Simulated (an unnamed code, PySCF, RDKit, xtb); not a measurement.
# Isomers of C9H12F3Os−, a sample narrowed down, part 2 of 2

A sample of isomers of C9H12F3Os− (charge -1) is drawn. Aim: find which of them has the lowest free energy at 298.15 K, then its properties. The sample is small against all isomers, and the most stable one of this formula need not be in it. One structure proposed beforehand is put among the starts (marked given), to see whether the search confirms or beats it.

xtb, the unnamed code and PySCF; isolated molecules. Earlier steps stand in the parts before.

## 9. The final energy

Each finalist gets a single point at PBE0-D4/def2-TZVPPD.

c680d, PBE0-D4/def2-TZVPPD:

Input file input.yaml:

```yaml
crystal:
  periodic: [false, false, false]
  atoms:
    - {symbol: C, position_ang: [-2.971036, -1.462165, 0.415023]}
    - {symbol: C, position_ang: [-2.694337, -1.098925, -0.954906]}
    - {symbol: C, position_ang: [0.070762, 0.537745, -0.676310]}
    - {symbol: C, position_ang: [0.675841, 1.599252, -1.224765]}
    - {symbol: C, position_ang: [-1.623161, -1.821469, -1.585476]}
    - {symbol: C, position_ang: [-0.923530, -2.851552, -0.851787]}
    - {symbol: C, position_ang: [-0.131877, -1.709338, 2.082404]}
    - {symbol: C, position_ang: [1.000611, -1.192892, 1.313605]}
    - {symbol: C, position_ang: [-0.468655, -1.155350, 3.417735]}
    - {symbol: F, position_ang: [-0.214116, 0.171521, 3.580322]}
    - {symbol: F, position_ang: [0.257518, -1.783630, 4.442425]}
    - {symbol: F, position_ang: [-1.780336, -1.352334, 3.781073]}
    - {symbol: Os, position_ang: [-0.813125, -0.841595, 0.215962]}
    - {symbol: H, position_ang: [-3.653458, -0.820074, 0.988421]}
    - {symbol: H, position_ang: [-3.032344, -2.530340, 0.684589]}
    - {symbol: H, position_ang: [-3.173583, -0.253937, -1.470518]}
    - {symbol: H, position_ang: [-1.271990, 0.386993, 1.221490]}
    - {symbol: H, position_ang: [1.418185, 1.473634, -2.030576]}
    - {symbol: H, position_ang: [0.458788, 2.626016, -0.885021]}
    - {symbol: H, position_ang: [-1.270934, -1.487231, -2.574236]}
    - {symbol: H, position_ang: [-0.029806, -3.288307, -1.322629]}
    - {symbol: H, position_ang: [-1.497614, -3.557694, -0.229976]}
    - {symbol: H, position_ang: [-0.281525, -2.801863, 2.097037]}
    - {symbol: H, position_ang: [1.683007, -1.928751, 0.858290]}
    - {symbol: H, position_ang: [1.515029, -0.292349, 1.684520]}
basis:
  gaussian: {orbitals: def2-TZVPPD.json}
total_charge: -1
hamiltonian: {xc: {name: PBE0}, dispersion: d4}
```

The basis set def2-TZVPPD is read from a file made from the Basis Set Exchange's data (not shown).

The run is started by

```sh
dft run input.yaml --threads 8 --pin off --max-ram 20880MiB --events-out events.jsonl --progress --plain --runs-dir runs
```

What it wrote:

```text
Warning: RAYON_NUM_THREADS=8 ignored (pool sized by the plan → 8); use --threads N
Functional definition: PBE0
  name "PBE0"
  parameter a = 0.25
  parameter kappa = 0.804
  parameter beta = 0.06672455060314922
  exchange = (1 - a)*pbe_x(kappa = kappa, mu = beta*pi^2/3) + a*exact_x
  correlation = pbe_c(beta = beta)
3277 factors; their error is unknown
mean field evaluation 1: about -20116.7690 eV, gradient 9.3e1 eV
mean field evaluation 2: about -20075.0169 eV, gradient 1.7e2 eV
mean field evaluation 4: about -20134.9733 eV, gradient 1.7e1 eV
mean field evaluation 8: about -20135.5951 eV, gradient 3.2e-1 eV
mean field evaluation 16: about -20135.6060 eV, gradient 6.9e-3 eV
mean field -20135.60596819 eV, -739.9698709270 hartree, gradient 4.4e-5 eV, S^2 0.000000; 0 other end points of the search recorded, 0 dependent functions left out
reference -20135.60605972 eV, -739.9698742907 hartree; 55, 55 occupied and 661, 661 virtual orbitals, 3277 factors
Total energy: -20136.33740440 eV, -739.9967507120 hartree
```

Run time: 16 s. Hardware: 8 threads of Intel Xeon 6975P-C (Granite Rapids), shared host; peak memory 4.9 GiB.

## 10. c773 at PBE0-D4/def2-TZVPPD

Input file input.yaml:

```yaml
crystal:
  periodic: [false, false, false]
  atoms:
    - {symbol: C, position_ang: [0.763515, -0.006083, -1.569632]}
    - {symbol: C, position_ang: [1.996463, 0.453719, -1.893555]}
    - {symbol: C, position_ang: [-1.349988, -0.043187, 2.185273]}
    - {symbol: C, position_ang: [0.736089, 1.602613, 0.767811]}
    - {symbol: C, position_ang: [0.686945, 2.902438, 0.399926]}
    - {symbol: C, position_ang: [0.541927, -1.761986, 0.574616]}
    - {symbol: C, position_ang: [1.755929, -2.195306, 0.979418]}
    - {symbol: C, position_ang: [-1.889833, 0.136005, -0.793808]}
    - {symbol: C, position_ang: [-2.566297, -0.752837, -1.558470]}
    - {symbol: F, position_ang: [-0.549730, -0.045341, 3.338984]}
    - {symbol: F, position_ang: [-2.183847, -1.154867, 2.380803]}
    - {symbol: F, position_ang: [-2.215155, 1.040463, 2.406525]}
    - {symbol: Os, position_ang: [-0.271760, -0.001829, 0.294570]}
    - {symbol: H, position_ang: [0.218935, -0.498126, -2.408263]}
    - {symbol: H, position_ang: [2.637554, 0.977967, -1.163771]}
    - {symbol: H, position_ang: [2.423311, 0.341195, -2.908341]}
    - {symbol: H, position_ang: [1.429515, 1.251221, 1.567134]}
    - {symbol: H, position_ang: [0.009152, 3.255153, -0.390702]}
    - {symbol: H, position_ang: [1.307046, 3.656584, 0.909159]}
    - {symbol: H, position_ang: [-0.293474, -2.474164, 0.382538]}
    - {symbol: H, position_ang: [2.589437, -1.502782, 1.164473]}
    - {symbol: H, position_ang: [1.937291, -3.265416, 1.164935]}
    - {symbol: H, position_ang: [-2.262906, 1.173877, -0.643891]}
    - {symbol: H, position_ang: [-2.208062, -1.781944, -1.709366]}
    - {symbol: H, position_ang: [-3.532002, -0.485480, -2.014948]}
basis:
  gaussian:
    orbitals: def2-TZVPPD.json
total_charge: -1
hamiltonian:
  xc: {name: PBE0}
  dispersion: d4
```

The basis set def2-TZVPPD is read from a file made from the Basis Set Exchange's data (not shown).

The run is started by

```sh
dft run input.yaml --threads 8 --pin off --max-ram 20880MiB --events-out events.jsonl --progress --plain --runs-dir runs
```

What it wrote:

```text
Warning: RAYON_NUM_THREADS=8 ignored (pool sized by the plan → 8); use --threads N
Functional definition: PBE0
  name "PBE0"
  parameter a = 0.25
  parameter kappa = 0.804
  parameter beta = 0.06672455060314922
  exchange = (1 - a)*pbe_x(kappa = kappa, mu = beta*pi^2/3) + a*exact_x
  correlation = pbe_c(beta = beta)
3277 factors; their error is unknown
mean field evaluation 1: about -20105.4088 eV, gradient 1.1e2 eV
mean field evaluation 2: about -19931.6591 eV, gradient 2.9e2 eV
mean field evaluation 4: about -20131.2467 eV, gradient 3.0e1 eV
mean field evaluation 8: about -20133.2687 eV, gradient 4.8e-1 eV
mean field evaluation 16: about -20133.2784 eV, gradient 1.5e-2 eV
mean field -20133.27836802 eV, -739.8843331984 hartree, gradient 2.1e-5 eV, S^2 0.000000; 0 other end points of the search recorded, 0 dependent functions left out
reference -20133.27844700 eV, -739.8843361009 hartree; 55, 55 occupied and 661, 661 virtual orbitals, 3277 factors
Total energy: -20134.06256116 eV, -739.9131517650 hartree
```

Run time: 17 s. Hardware: 8 threads of Intel Xeon 6975P-C (Granite Rapids), shared host; peak memory 4.9 GiB.

## 11. Free energies and the winner

Energies in kcal/mol from c680d; G adds the thermal terms to the PBE0-D4/def2-TZVPPD energy.

```tsv
label	SMILES	spin	PBE-D3(BJ)/def2-SVPD	PBE0-D4/def2-TZVPPD	G	share at equilibrium
c680d	[CH2][C][OsH]1234([CH2][CH]1[CH]2[CH2]3)[CH2][CH]4[C]([F])([F])[F] ‡	singlet	0.0	0.0	0.0	100.0 %
c361	[CH2][CH][Os]123([CH][CH2])([C]([F])([F])[F])[CH2][CH]1[CH]2[CH2]3 ‡	singlet	6.1	8.9	9.1	< 0.1 %
c773	[CH2][CH][Os]([CH][CH2])([CH][CH2])([CH][CH2])[C]([F])([F])[F] ‡	singlet	45.6	52.5	46.7	< 0.1 %
```

‡ marks the bonded skeleton alone, with all bonds drawn single: no Lewis structure was assigned that passes a check against the bond lengths.

Lowest found: c680d, `[CH2][C][OsH]1234([CH2][CH]1[CH]2[CH2]3)[CH2][CH]4[C]([F])([F])[F]` ‡, a singlet. Some bond lengths: C1–C2 1.444 Å, C3–C4 1.339 Å, C2–C5 1.438 Å, C5–C6 1.445 Å, C7–C8 1.463 Å, C7–C9 1.484 Å, C9–F10 1.361 Å, C9–F11 1.404 Å, C9–F12 1.375 Å, C1–Os13 2.254 Å, C2–Os13 2.231 Å, C3–Os13 1.865 Å, C5–Os13 2.205 Å, C6–Os13 2.279 Å, C7–Os13 2.168 Å, C8–Os13 2.149 Å. Some angles: C1–C2–C5 115.6°, C1–C2–Os13 72.1°, C5–C2–Os13 70.1°, C2–C1–Os13 70.3°, C4–C3–Os13 174.9°, C2–C5–C6 119.7°, C2–C5–Os13 72.1°, C6–C5–Os13 74.0°, C5–C6–Os13 68.4°, C7–C8–Os13 70.9°.

```xyz
25

C    -2.9710   -1.4622    0.4150
C    -2.6943   -1.0989   -0.9549
C     0.0708    0.5377   -0.6763
C     0.6758    1.5993   -1.2248
C    -1.6232   -1.8215   -1.5855
C    -0.9235   -2.8516   -0.8518
C    -0.1319   -1.7093    2.0824
C     1.0006   -1.1929    1.3136
C    -0.4687   -1.1554    3.4177
F    -0.2141    0.1715    3.5803
F     0.2575   -1.7836    4.4424
F    -1.7803   -1.3523    3.7811
Os   -0.8131   -0.8416    0.2160
H    -3.6535   -0.8201    0.9884
H    -3.0323   -2.5303    0.6846
H    -3.1736   -0.2539   -1.4705
H    -1.2720    0.3870    1.2215
H     1.4182    1.4736   -2.0306
H     0.4588    2.6260   -0.8850
H    -1.2709   -1.4872   -2.5742
H    -0.0298   -3.2883   -1.3226
H    -1.4976   -3.5577   -0.2300
H    -0.2815   -2.8019    2.0970
H     1.6830   -1.9288    0.8583
H     1.5150   -0.2923    1.6845
```

‡ marks the bonded skeleton alone, with all bonds drawn single: no Lewis structure was assigned that passes a check against the bond lengths.

## 12. Density, orbitals and dipole (PBE0/def2-SVPD)

Input file input.yaml:

```yaml
crystal:
  periodic: [false, false, false]
  atoms:
    - {symbol: C, position_ang: [-2.971036, -1.462165, 0.415023]}
    - {symbol: C, position_ang: [-2.694337, -1.098925, -0.954906]}
    - {symbol: C, position_ang: [0.070762, 0.537745, -0.676310]}
    - {symbol: C, position_ang: [0.675841, 1.599252, -1.224765]}
    - {symbol: C, position_ang: [-1.623161, -1.821469, -1.585476]}
    - {symbol: C, position_ang: [-0.923530, -2.851552, -0.851787]}
    - {symbol: C, position_ang: [-0.131877, -1.709338, 2.082404]}
    - {symbol: C, position_ang: [1.000611, -1.192892, 1.313605]}
    - {symbol: C, position_ang: [-0.468655, -1.155350, 3.417735]}
    - {symbol: F, position_ang: [-0.214116, 0.171521, 3.580322]}
    - {symbol: F, position_ang: [0.257518, -1.783630, 4.442425]}
    - {symbol: F, position_ang: [-1.780336, -1.352334, 3.781073]}
    - {symbol: Os, position_ang: [-0.813125, -0.841595, 0.215962]}
    - {symbol: H, position_ang: [-3.653458, -0.820074, 0.988421]}
    - {symbol: H, position_ang: [-3.032344, -2.530340, 0.684589]}
    - {symbol: H, position_ang: [-3.173583, -0.253937, -1.470518]}
    - {symbol: H, position_ang: [-1.271990, 0.386993, 1.221490]}
    - {symbol: H, position_ang: [1.418185, 1.473634, -2.030576]}
    - {symbol: H, position_ang: [0.458788, 2.626016, -0.885021]}
    - {symbol: H, position_ang: [-1.270934, -1.487231, -2.574236]}
    - {symbol: H, position_ang: [-0.029806, -3.288307, -1.322629]}
    - {symbol: H, position_ang: [-1.497614, -3.557694, -0.229976]}
    - {symbol: H, position_ang: [-0.281525, -2.801863, 2.097037]}
    - {symbol: H, position_ang: [1.683007, -1.928751, 0.858290]}
    - {symbol: H, position_ang: [1.515029, -0.292349, 1.684520]}
basis:
  gaussian:
    orbitals: def2-SVPD
total_charge: -1
output: {forces: true, orbitals: {seedname: orbitals}}
hamiltonian:
  xc: pbe0
```

The run is started by

```sh
dft run input.yaml --threads 8 --pin off --max-ram 20880MiB --events-out events.jsonl --progress --plain --runs-dir runs
```

What it wrote, shortened:

```text
Warning: RAYON_NUM_THREADS=8 ignored (pool sized by the plan → 8); use --threads N
Functional definition: PBE0
  name "PBE0"
[...]
3191 factors; their error is unknown
[...]
mean field -20115.86976423 eV, -739.2445788091 hartree, gradient 5.5e-5 eV, S^2 0.000000; 0 other end points of the search recorded, 0 dependent functions left out
[...]
reference -20115.86981986 eV, -739.2445808537 hartree; 55, 55 occupied and 325, 325 virtual orbitals, 3191 factors
Total energy: -20115.86981986 eV, -739.2445808537 hartree
Atom 0 at    -2.971036    -1.462165     0.415023 Å, force     0.103747     0.018494    -0.179976 eV/Å
Atom 1 at    -2.694337    -1.098925    -0.954906 Å, force     0.252888    -0.119125     0.084387 eV/Å
Atom 2 at     0.070762     0.537745    -0.676310 Å, force     0.150980     0.263948    -0.108201 eV/Å
Atom 3 at     0.675841     1.599252    -1.224765 Å, force    -0.139383    -0.230240     0.119195 eV/Å
[...]
Atom 15 at    -3.173583    -0.253937    -1.470518 Å, force     0.133290    -0.204189     0.133955 eV/Å
Atom 16 at    -1.271990     0.386993     1.221490 Å, force     0.086704    -0.141233    -0.135829 eV/Å
Atom 17 at     1.418185     1.473634    -2.030576 Å, force    -0.183074    -0.000273     0.213851 eV/Å
Atom 18 at     0.458788     2.626016    -0.885021 Å, force     0.024900    -0.275911    -0.075018 eV/Å
Atom 19 at    -1.270934    -1.487231    -2.574236 Å, force    -0.093375    -0.087981     0.245461 eV/Å
Atom 20 at    -0.029806    -3.288307    -1.322629 Å, force    -0.215263     0.109823     0.092142 eV/Å
Atom 21 at    -1.497614    -3.557694    -0.229976 Å, force     0.122942     0.174469    -0.159479 eV/Å
Atom 22 at    -0.281525    -2.801863     2.097037 Å, force     0.051647     0.272876     0.015999 eV/Å
Atom 23 at     1.683007    -1.928751     0.858290 Å, force    -0.174240     0.173546     0.116093 eV/Å
Atom 24 at     1.515029    -0.292349     1.684520 Å, force    -0.131778    -0.215014    -0.080058 eV/Å
Dipole moment:    -0.064156    -0.197724    -0.375839 e Å
```

Wall time 10 s (8 threads of Intel Xeon 6975P-C (Granite Rapids), shared host); peak memory 2.7 GiB.

## 13. Electronic excitations (TD-PBE0/def2-SVPD)

An in-house driver calls PySCF's response routines at TD-PBE0/def2-SVPD; it has no typed input.

What it wrote:

```text
coarse grid: 101144 points
cycle   1  E = -737.9806754028  dE = -1.007e+01  |g| = 2.228e+00  |ddm| = 1.566e+01
cycle   2  E = -722.1114799656  dE =  1.587e+01  |g| = 6.337e+00  |ddm| = 6.628e+02
cycle   3  E = -739.0552121900  dE = -1.694e+01  |g| = 8.690e-01  |ddm| = 6.625e+02
cycle   4  E = -739.1365981110  dE = -8.139e-02  |g| = 7.272e-01  |ddm| = 3.296e+00
cycle   5  E = -739.2372841016  dE = -1.007e-01  |g| = 1.726e-01  |ddm| = 1.678e+00
cycle   6  E = -739.2433162528  dE = -6.032e-03  |g| = 6.832e-02  |ddm| = 6.068e-01
cycle   7  E = -739.2442491784  dE = -9.329e-04  |g| = 2.763e-02  |ddm| = 2.340e-01
cycle   8  E = -739.2443985368  dE = -1.494e-04  |g| = 1.016e-02  |ddm| = 6.061e-02
cycle   9  E = -739.2444183514  dE = -1.981e-05  |g| = 5.793e-03  |ddm| = 3.251e-02
cycle  10  E = -739.2444241111  dE = -5.760e-06  |g| = 2.613e-03  |ddm| = 1.290e-02
final grid: 215920 points
cycle  11  E = -739.2446162966  dE =  1.769e-06  |g| = 4.447e-03  |ddm| = 6.761e-02
cycle  12  E = -739.2446043478  dE =  1.195e-05  |g| = 8.294e-03  |ddm| = 3.187e-02
cycle  13  E = -739.2446207547  dE = -1.641e-05  |g| = 1.599e-03  |ddm| = 2.120e-02
cycle  14  E = -739.2446212622  dE = -5.075e-07  |g| = 4.221e-04  |ddm| = 3.025e-03
cycle  15  E = -739.2446213022  dE = -3.993e-08  |g| = 6.921e-05  |ddm| = 9.634e-04
cycle  16  E = -739.2446213031  dE = -9.964e-10  |g| = 3.181e-05  |ddm| = 2.400e-04
cycle  17  E = -739.2446213034  dE = -2.124e-10  |g| = 1.359e-05  |ddm| = 1.270e-04
converged SCF energy = -739.2446213034

Static polarisability (au): isotropic 176.123, principal 141.694 181.833 204.840

Singlet excitations
state   eV       nm        f      main configurations
  1   2.8902    429.0   0.00108   H->L 0.93
  2   3.5573    348.5   0.00380   H-1->L 0.93
  3   3.8316    323.6   0.01542   H->L+1 0.55, H-2->L 0.32
  4   4.0546    305.8   0.03278   H-2->L 0.53, H->L+1 0.24, H-3->L 0.13
  5   4.4176    280.7   0.01521   H->L+2 0.73
  6   4.5435    272.9   0.04434   H-1->L+1 0.80
  7   4.6740    265.3   0.00977   H->L+3 0.36, H->L+4 0.31, H->L+2 0.10
  8   4.7536    260.8   0.00970   H-2->L+1 0.70

Triplet excitations (Tamm-Dancoff, eV): 2.5516 3.0973 3.3251
```

The roots found:

```tsv
excited state	energy (eV)	strength
1	2.890	0.0011
2	3.557	0.0038
3	3.832	0.0154
4	4.055	0.0328
5	4.418	0.0152
6	4.543	0.0443
7	4.674	0.0098
8	4.754	0.0097
```

## 14. What came out

What follows sums up all 2 parts.

```
                                                              quantity                                                                                                    value
                                                lowest structure found                            [CH2][C][OsH]1234([CH2][CH]1[CH]2[CH2]3)[CH2][CH]4[C]([F])([F])[F] ‡, singlet
                                                         next finalist  [CH2][CH][Os]123([CH][CH2])([C]([F])([F])[F])[CH2][CH]1[CH]2[CH2]3 ‡, singlet, 9.1 kcal/mol higher in G
                             share at equilibrium, among the finalists                                                                                                  100.0 %
                                                                funnel                                 16 starts, 13 minima at GFN2-xTB, 11 screening runs, 4 relaxed, 3 ranked
                                          HOMO energy (PBE0/def2-SVPD)                                                                                                 -1.58 eV
                                          LUMO energy (PBE0/def2-SVPD)                                                                                                  2.92 eV
HOMO–LUMO gap (to an unbound level, set by the basis) (PBE0/def2-SVPD)                                                                                                  4.50 eV
                                 lowest excitation (TD-PBE0/def2-SVPD)                                                                                      2.89 eV (f = 0.001)
                          strongest of the states computed, same level                                                                                      4.54 eV (f = 0.044)
                   lowest triplet excitation, same level, Tamm-Dancoff                                                                                                  2.55 eV
```

`[CH2][C][OsH]1234([CH2][CH]1[CH]2[CH2]3)[CH2][CH]4[C]([F])([F])[F]` ‡ comes out lowest. The margin of 9.1 kcal/mol over the next finalist is beyond the usual error of the last level; it says nothing of structures that weren't ranked. PBE-D3(BJ)/def2-SVPD already puts its bonding pattern lowest among the structures in one piece. Spin-orbit coupling, which matters for elements this heavy, is left out. The search beats the structure proposed beforehand. In an anion, excitations above the detachment energy lie in the continuum and hang on the basis, so they needn't be bound states. Lowest found is not proven lowest: the search is finite, and each finalist counts with one conformer. Only 1 drawn pattern was tried, so whole families of isomers are missing, and the result ranks this sample alone.

‡ marks the bonded skeleton alone, with all bonds drawn single: no Lewis structure was assigned that passes a check against the bond lengths.
